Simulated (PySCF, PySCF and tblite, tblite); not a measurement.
# C₇H₁₅N: a path driven as rotation about a bond, and NMR exchange

Aim: the barrier and rate of rotation about a bond in C₇H₁₅N (`CCC/C=C\N(C)C`), and what it does to NMR lines.

Computed with tblite 0.8.0 (tight binding) and PySCF 2.14.0 (DFT, with response routines of our own); each step states its level. Atoms count from 0 throughout.

## 1. The molecule as given

23 atoms, charge 0, multiplicity 1; geometry from: force field or distance geometry start.

Bonds of the start (Å): C0–C1 1.53, C0–H10 1.10, C0–H8 1.09, C0–H9 1.11, C1–C2 1.51, C1–H11 1.10, C1–H12 1.08, C2–C3 1.51, C2–H13 1.09, C2–H14 1.11, C3–C4 1.35, C3–H15 1.07, C4–H16 1.09, C4–N5 1.38, C6–H17 1.10, C6–H18 1.10, C6–H19 1.10, C7–H20 1.09, C7–H21 1.10, C7–H22 1.10, N5–C6 1.46, N5–C7 1.45.

## 2. GFN2-xTB relaxation, start minimum

The job: settings as JSON, then the geometry in Å.

```
{"job": {"xc": "GFN2-xTB", "basis": "xTB", "kind": "relax"}, "charge": 0, "multiplicity": 1}
C      2.540900    -0.277000     0.828600
C      2.347900     1.118800     0.222000
C      0.893900     1.490600     0.020800
C      0.222800     0.681500    -1.058500
C     -0.786300    -0.206700    -0.973200
N     -1.578900    -0.694900     0.043900
C     -1.570200    -0.159300     1.401000
C     -2.674100    -1.606900    -0.237000
H      3.599000    -0.473900     1.010900
H      2.002200    -0.361100     1.790000
H      2.155300    -1.054500     0.156300
H      2.804900     1.844300     0.909700
H      2.896800     1.176300    -0.705700
H      0.362600     1.456900     0.968700
H      0.839900     2.551900    -0.300200
H      0.642600     0.836600    -2.030400
H     -1.062800    -0.663000    -1.927000
H     -2.318800    -0.660700     2.038000
H     -1.808800     0.909500     1.407900
H     -0.593400    -0.325400     1.884900
H     -2.483800    -2.211300    -1.127600
H     -2.838900    -2.306000     0.590500
H     -3.597400    -1.038700    -0.393000
```

The run is started by

```sh
$ OMP_NUM_THREADS=1 python ens_run.py task.json out
```

One launch serves the whole session.

The log of the run:

```text
step      E/eV     max force
  0    -694.63271    1.248
  1    -694.67933    0.684
  2    -694.69328    0.361
  3    -694.70743    0.266
  4    -694.71813    0.164
  5    -694.72318    0.127
  6    -694.72586    0.098
  7    -694.72781    0.095
  8    -694.72967    0.085
  9    -694.73137    0.099
 10    -694.73282    0.098
 11    -694.73419    0.116
 12    -694.73583    0.135
 13    -694.73794    0.132
 14    -694.74032    0.131
 15    -694.74236    0.101
 16    -694.74391    0.072
 17    -694.74523    0.084
 18    -694.74640    0.083
 19    -694.74759    0.072
 20    -694.74879    0.073
 21    -694.74987    0.070
 22    -694.75092    0.084
 23    -694.75211    0.090
 24    -694.75352    0.093
 25    -694.75486    0.082
 26    -694.75578    0.063
 27    -694.75628    0.055
 28    -694.75658    0.042
 29    -694.75684    0.038
 30    -694.75709    0.035
 31    -694.75733    0.038
 32    -694.75755    0.037
 33    -694.75775    0.035
 34    -694.75794    0.034
 35    -694.75817    0.037
 36    -694.75845    0.042
 37    -694.75879    0.043
 38    -694.75917    0.050
 39    -694.75956    0.046
 40    -694.75999    0.046
 41    -694.76042    0.042
 42    -694.76082    0.048
 43    -694.76117    0.045
 44    -694.76147    0.040
 45    -694.76175    0.033
 46    -694.76199    0.029
 47    -694.76220    0.032
 48    -694.76240    0.026
 49    -694.76260    0.031
 50    -694.76280    0.028
 51    -694.76298    0.026
 52    -694.76312    0.025
 53    -694.76325    0.024
 54    -694.76338    0.029
 55    -694.76350    0.024
 56    -694.76361    0.022
 57    -694.76370    0.027
 58    -694.76382    0.031
 59    -694.76396    0.030
 60    -694.76415    0.032
 61    -694.76435    0.037
 62    -694.76454    0.035
 63    -694.76476    0.036
 64    -694.76504    0.042
 65    -694.76542    0.046
 66    -694.76579    0.046
 67    -694.76609    0.040
 68    -694.76634    0.034
 69    -694.76661    0.045
 70    -694.76695    0.044
 71    -694.76735    0.037
 72    -694.76777    0.035
 73    -694.76804    0.036
 74    -694.76844    0.047
 75    -694.76893    0.055
 76    -694.76945    0.047
 77    -694.76981    0.042
 78    -694.77007    0.036
 79    -694.77030    0.035
 80    -694.77073    0.036
 81    -694.77108    0.032
 82    -694.77133    0.029
 83    -694.77148    0.025
 84    -694.77158    0.018
 85    -694.77165    0.016
 86    -694.77172    0.020
 87    -694.77179    0.018
 88    -694.77186    0.018
 89    -694.77193    0.020
 90    -694.77199    0.021
 91    -694.77206    0.021
 92    -694.77214    0.018
 93    -694.77224    0.021
 94    -694.77235    0.021
 95    -694.77247    0.026
 96    -694.77260    0.029
 97    -694.77272    0.026
 98    -694.77284    0.024
 99    -694.77293    0.021
100    -694.77299    0.021
101    -694.77305    0.017
102    -694.77310    0.019
103    -694.77316    0.020
104    -694.77323    0.023
105    -694.77332    0.020
106    -694.77340    0.017
107    -694.77347    0.020
108    -694.77355    0.021
109    -694.77364    0.027
110    -694.77373    0.022
111    -694.77380    0.016
112    -694.77384    0.012
113    -694.77386    0.012
114    -694.77387    0.012
115    -694.77389    0.008
116    -694.77391    0.009
117    -694.77393    0.011
118    -694.77395    0.010
119    -694.77396    0.009
120    -694.77399    0.011
121    -694.77401    0.011
122    -694.77404    0.017
123    -694.77408    0.020
124    -694.77413    0.018
125    -694.77417    0.014
126    -694.77420    0.011
127    -694.77423    0.011
128    -694.77424    0.008
129    -694.77426    0.007
130    -694.77427    0.006
131    -694.77428    0.007
132    -694.77428    0.006
133    -694.77429    0.007
134    -694.77431    0.008
135    -694.77432    0.009
136    -694.77434    0.011
137    -694.77436    0.015
138    -694.77439    0.016
139    -694.77442    0.011
140    -694.77444    0.009
141    -694.77446    0.009
142    -694.77447    0.011
143    -694.77449    0.010
144    -694.77450    0.007
145    -694.77451    0.006
146    -694.77451    0.006
147    -694.77452    0.006
148    -694.77452    0.005
149    -694.77453    0.005
150    -694.77453    0.004
151    -694.77453    0.003
152    -694.77453    0.003
153    -694.77454    0.004
154    -694.77454    0.004
155    -694.77455    0.005
156    -694.77455    0.005
157    -694.77456    0.008
158    -694.77458    0.011
159    -694.77459    0.010
160    -694.77461    0.010
161    -694.77462    0.010
162    -694.77464    0.008
163    -694.77465    0.008
164    -694.77467    0.009
165    -694.77469    0.011
166    -694.77471    0.010
167    -694.77473    0.011
168    -694.77474    0.009
169    -694.77476    0.008
170    -694.77476    0.007
171    -694.77477    0.006
172    -694.77478    0.006
173    -694.77479    0.004
174    -694.77479    0.004
175    -694.77479    0.004
176    -694.77480    0.005
177    -694.77480    0.003
178    -694.77480    0.004
179    -694.77480    0.003
180    -694.77481    0.004
181    -694.77481    0.002
```

The energy fell by 0.142 eV, and the atoms moved 0.27 Å (root mean square).

## 3. Relaxed scan, rotation

The job: settings as JSON, then the geometry in Å.

```
{"job": {"xc": "GFN2-xTB", "basis": "xTB", "coordinate": [["t", [3, 4, 5, 6], 0.25], ["t", [3, 4, 5, 7], 0.25], ["t", [16, 4, 5, 6], 0.25], ["t", [16, 4, 5, 7], 0.25]], "kind": "drive"}, "charge": 0, "multiplicity": 1}
C      2.483803    -0.166355     0.945479
C      2.303305     1.172039     0.240920
C      0.826161     1.492242    -0.028627
C      0.238396     0.555890    -1.041811
C     -0.718865    -0.372303    -0.977244
N     -1.475373    -0.888912     0.056663
C     -1.383865    -0.377126     1.399296
C     -2.784020    -1.391412    -0.287203
H      3.539900    -0.408578     1.043546
H      2.049495    -0.136767     1.943487
H      1.997365    -0.957462     0.378702
H      2.738294     1.966664     0.852277
H      2.839278     1.152803    -0.710895
H      0.279100     1.493225     0.910446
H      0.771227     2.506792    -0.439540
H      0.706984     0.659208    -2.013209
H     -0.944932    -0.886955    -1.905310
H     -1.911643    -1.060828     2.066538
H     -1.830347     0.620747     1.510463
H     -0.340834    -0.344954     1.703077
H     -2.755447    -1.862812    -1.267987
H     -3.087789    -2.139867     0.447293
H     -3.544944    -0.598293    -0.305850
```

The log of the run:

```text
point  coordinate     E/eV
  0      1.000     -694.75616
  1     16.000     -694.73261
  2     30.900     -694.69319
  3     45.900     -694.65756
  4     61.300     -694.72231
  5     76.100     -694.71517
  6     91.300     -694.71499
  7    106.300     -694.71731
  8    121.500     -694.73540
  9    136.300     -694.74611
 10    151.200     -694.74235
 11    166.200     -694.72866
```

The highest point is number 3, 2.3 kcal/mol above the first.

## 4. Nudged elastic band, leg 1

The job, as its differences from that of step 3:

```diff
@@ -1,2 +1,2 @@
-{"job": {"xc": "GFN2-xTB", "basis": "xTB", "coordinate": [["t", [3, 4, 5, 6], 0.25], ["t", [3, 4, 5, 7], 0.25], ["t", [16, 4, 5, 6], 0.25], ["t", [16, 4, 5, 7], 0.25]], "kind": "drive"}, "charge": 0, "multiplicity": 1}
+{"job": {"xc": "GFN2-xTB", "basis": "xTB", "kind": "neb"}, "charge": 0, "multiplicity": 1}
 C      2.483803    -0.166355     0.945479
```

The log of the run:

```text
image   E - E0 / eV
  0       0.0000
  1       0.0338
  2       0.0669
  3       0.1152
  4       0.0636
  5       0.0132
  6      -0.0091
```

The highest point is number 3, 2.7 kcal/mol above the first.

## 5. Saddle search, leg 1

The job: settings as JSON, then the geometry in Å.

```
{"job": {"xc": "GFN2-xTB", "basis": "xTB", "kind": "saddle"}, "charge": 0, "multiplicity": 1}
C      2.261802    -0.614090     0.370744
C      2.337060     0.845441    -0.058573
C      0.958695     1.523334    -0.014440
C      0.095460     1.033694    -1.133901
C     -0.843789     0.093826    -1.069906
N     -1.290738    -0.562805     0.085040
C     -2.002560     0.246465     1.062251
C     -1.895741    -1.846520    -0.187559
H      3.230259    -1.096363     0.255645
H      1.961769    -0.689954     1.413643
H      1.529858    -1.148538    -0.229492
H      3.019557     1.385050     0.603247
H      2.734553     0.906822    -1.074736
H      0.500935     1.316695     0.950348
H      1.094530     2.603913    -0.102360
H      0.316433     1.454312    -2.106199
H     -1.310326    -0.238233    -1.996618
H     -2.767967    -0.353927     1.551878
H     -2.492510     1.114223     0.607833
H     -1.320332     0.607185     1.834753
H     -1.226513    -2.418402    -0.830286
H     -2.013677    -2.387447     0.751390
H     -2.876758    -1.774682    -0.682703
```

The log of the run:

```text
step      E/eV     max force
  0    -694.65964   0.0569
  1    -694.67179   0.0398
  2    -694.67831   0.1188
  3    -694.67414   0.0345
  4    -694.67789   0.0416
  5    -694.68117   0.0626
  6    -694.68450   0.0426
  7    -694.68932   0.0525
  8    -694.69269   0.1363
  9    -694.69023   0.0640
 10    -694.69102   0.0469
 11    -694.69321   0.0242
 12    -694.69633   0.0351
 13    -694.69922   0.0608
 14    -694.70123   0.1246
 15    -694.70065   0.0146
 16    -694.70231   0.0112
 17    -694.70426   0.0252
 18    -694.70544   0.0687
 19    -694.70470   0.0190
 20    -694.70507   0.0255
 21    -694.70573   0.0205
 22    -694.70668   0.0283
 23    -694.70749   0.0497
 24    -694.70805   0.0774
 25    -694.70952   0.0209
 26    -694.71023   0.0121
 27    -694.71103   0.0334
 28    -694.71061   0.0066
 29    -694.71103   0.0264
 30    -694.71084   0.0041
 31    -694.71102   0.0033
lowest wavenumbers (cm-1): -88.6 16.8 76.4 106.0 163.5 196.5
```

Point group C1; 1 imaginary mode, 89i cm⁻¹, carried by H19, C6, H18. Steps downhill from it reached both ends.

## 6. Nudged elastic band, leg 2

The job: settings as JSON, then the geometry in Å.

```
{"job": {"xc": "GFN2-xTB", "basis": "xTB", "kind": "neb"}, "charge": 0, "multiplicity": 1}
C      2.919640    -0.407154     0.188142
C      2.453600     1.041075     0.264282
C      0.933429     1.134946     0.420449
C      0.230023     0.597267    -0.787249
C     -0.854809    -0.172738    -0.795616
N     -1.559212    -0.609601     0.331512
C     -2.175737     0.403913     1.162490
C     -2.450233    -1.719234     0.082192
H      3.998893    -0.458745     0.061244
H      2.653352    -0.938931     1.098981
H      2.445380    -0.911874    -0.650235
H      2.933076     1.533397     1.113893
H      2.757873     1.570875    -0.641623
H      0.629258     0.567623     1.301521
H      0.663319     2.186301     0.576640
H      0.672551     0.860360    -1.737813
H     -1.216650    -0.557395    -1.746034
H     -2.323617     0.004014     2.167547
H     -3.155167     0.714304     0.767651
H     -1.538652     1.280171     1.220790
H     -1.914714    -2.503167    -0.450365
H     -2.789561    -2.120281     1.037568
H     -3.335665    -1.431026    -0.505806
```

The log of the run:

```text
image   E - E0 / eV
  0       0.0000
  1       0.0258
  2       0.0723
  3       0.0768
  4       0.0657
  5       0.0454
  6       0.0317
```

The highest point is number 3, 1.8 kcal/mol above the first.

## 7. Saddle search, leg 2

The job: settings as JSON, then the geometry in Å.

```
{"job": {"xc": "GFN2-xTB", "basis": "xTB", "kind": "saddle"}, "charge": 0, "multiplicity": 1}
C      2.413893    -0.836020    -0.023523
C      2.466326     0.683498    -0.109475
C      1.099412     1.317836     0.170356
C      0.137804     1.103953    -0.953459
C     -0.989339     0.420454    -0.859150
N     -1.405732    -0.216602     0.345327
C     -2.668735     0.320916     0.810217
C     -1.475665    -1.652653     0.158341
H      3.405907    -1.263562    -0.153914
H      2.029631    -1.144001     0.946305
H      1.760319    -1.237838    -0.794025
H      3.188099     1.059379     0.619129
H      2.810082     0.981854    -1.103127
H      0.676488     0.894479     1.081198
H      1.233570     2.394260     0.312638
H      0.406994     1.552267    -1.901125
H     -1.653534     0.313645    -1.721539
H     -2.926934    -0.151460     1.757924
H     -3.493568     0.152478     0.098318
H     -2.560661     1.392889     0.969672
H     -0.510428    -2.008922    -0.196960
H     -1.694452    -2.126130     1.115052
H     -2.249478    -1.950720    -0.568179
```

The log of the run:

```text
step      E/eV     max force
  0    -694.70707   0.0297
  1    -694.71333   0.0614
  2    -694.70981   0.0196
  3    -694.71293   0.0229
  4    -694.71525   0.0406
  5    -694.71726   0.0463
  6    -694.71856   0.0153
  7    -694.71939   0.0286
  8    -694.71959   0.0057
  9    -694.71960   0.0081
 10    -694.71960   0.0017
lowest wavenumbers (cm-1): -37.9 50.4 97.9 142.6 187.5 215.6
```

Point group C1; 1 imaginary mode, 38i cm⁻¹, carried by C6, C7. Steps downhill from it reached both ends.

## 8. Shieldings, start: CAM-B3LYP/pcSseg-1

The job: settings as JSON, then the geometry in Å.

```
{"job": {"kind": "nmr", "xc": "CAM-B3LYP", "basis": "pcSseg-1", "pop": false}, "charge": 0, "multiplicity": 1}
C      2.483803    -0.166355     0.945479
C      2.303305     1.172039     0.240920
C      0.826161     1.492242    -0.028627
C      0.238396     0.555890    -1.041811
C     -0.718865    -0.372303    -0.977244
N     -1.475373    -0.888912     0.056663
C     -1.383865    -0.377126     1.399296
C     -2.784020    -1.391412    -0.287203
H      3.539900    -0.408578     1.043546
H      2.049495    -0.136767     1.943487
H      1.997365    -0.957462     0.378702
H      2.738294     1.966664     0.852277
H      2.839278     1.152803    -0.710895
H      0.279100     1.493225     0.910446
H      0.771227     2.506792    -0.439540
H      0.706984     0.659208    -2.013209
H     -0.944932    -0.886955    -1.905310
H     -1.911643    -1.060828     2.066538
H     -1.830347     0.620747     1.510463
H     -0.340834    -0.344954     1.703077
H     -2.755447    -1.862812    -1.267987
H     -3.087789    -2.139867     0.447293
H     -3.544944    -0.598293    -0.305850
```

The log of the run:

```text
coarse grid: 17968 points
cycle   1  E = -330.1556960379  dE =  1.049e+00  |g| = 3.660e-01  |ddm| = 4.042e+00
cycle   2  E = -330.1691006471  dE = -1.340e-02  |g| = 3.180e-01  |ddm| = 6.267e-01
cycle   3  E = -330.1937080553  dE = -2.461e-02  |g| = 6.382e-02  |ddm| = 3.005e-01
cycle   4  E = -330.1944408618  dE = -7.328e-04  |g| = 3.619e-02  |ddm| = 7.806e-02
cycle   5  E = -330.1947384712  dE = -2.976e-04  |g| = 5.372e-03  |ddm| = 3.281e-02
cycle   6  E = -330.1947447784  dE = -6.307e-06  |g| = 2.014e-03  |ddm| = 6.383e-03
final grid: 170032 points
cycle   7  E = -330.2629854169  dE = -4.429e-05  |g| = 5.386e-03  |ddm| = 2.247e-02
cycle   8  E = -330.2629858396  dE = -4.227e-07  |g| = 5.438e-03  |ddm| = 8.798e-03
cycle   9  E = -330.2629924434  dE = -6.604e-06  |g| = 6.041e-04  |ddm| = 4.292e-03
cycle  10  E = -330.2629925084  dE = -6.505e-08  |g| = 2.650e-04  |ddm| = 5.774e-04
cycle  11  E = -330.2629925229  dE = -1.441e-08  |g| = 6.837e-05  |ddm| = 2.589e-04
cycle  12  E = -330.2629925240  dE = -1.127e-09  |g| = 1.891e-05  |ddm| = 7.188e-05
cycle  13  E = -330.2629925241  dE = -1.003e-10  |g| = 3.948e-06  |ddm| = 2.382e-05
converged SCF energy = -330.2629925241

GIAO shielding tensors (ppm)
atom      isotropic    diamagn.    paramagn.     s11        s22        s33       span
  0 C      170.017     247.166     -77.149    158.899    170.038    181.113     22.213
  1 C      157.180     247.022     -89.842    150.116    153.495    167.931     17.815
  2 C      154.144     246.993     -92.849    138.088    155.896    168.448     30.360
  3 C       78.344     258.089    -179.745     -6.803     94.914    146.922    153.725
  4 C       38.637     253.394    -214.757    -69.401     69.733    115.578    184.979
  5 N      196.866     328.291    -131.425    148.337    190.729    251.534    103.197
  6 C      143.083     248.264    -105.181    125.483    130.212    173.553     48.071
  7 C      137.332     241.884    -104.552    105.050    122.638    184.307     79.257
  8 H       30.665      28.053       2.612     26.003     27.972     38.020     12.017
  9 H       31.117      31.026       0.092     27.267     29.504     36.581      9.313
 10 H       30.208      32.226      -2.018     25.853     30.729     34.041      8.188
 11 H       30.199      29.440       0.760     25.599     28.370     36.629     11.030
 12 H       30.672      30.840      -0.168     26.337     29.102     36.576     10.239
 13 H       29.398      34.282      -4.884     25.093     29.563     33.538      8.445
 14 H       29.576      30.786      -1.210     24.391     28.285     36.051     11.660
 15 H       27.942      33.883      -5.941     24.161     29.037     30.628      6.467
 16 H       26.138      33.744      -7.605     22.396     25.938     30.080      7.684
 17 H       29.338      31.299      -1.961     25.188     27.933     34.894      9.706
 18 H       29.121      31.877      -2.755     25.696     27.269     34.399      8.704
 19 H       28.343      34.013      -5.670     23.192     28.017     33.819     10.626
 20 H       29.028      29.055      -0.027     25.239     27.146     34.701      9.462
 21 H       29.220      28.458       0.763     25.040     26.963     35.659     10.619
 22 H       29.052      28.057       0.995     25.145     26.601     35.410     10.265
```

It took 82 s on 1 thread of Arm Neoverse N1, shared host; peak memory 1.1 GiB.

In short: HOMO -6.61 eV, LUMO 2.08 eV; dipole 1.33 D.

[end of part 1 of 2]
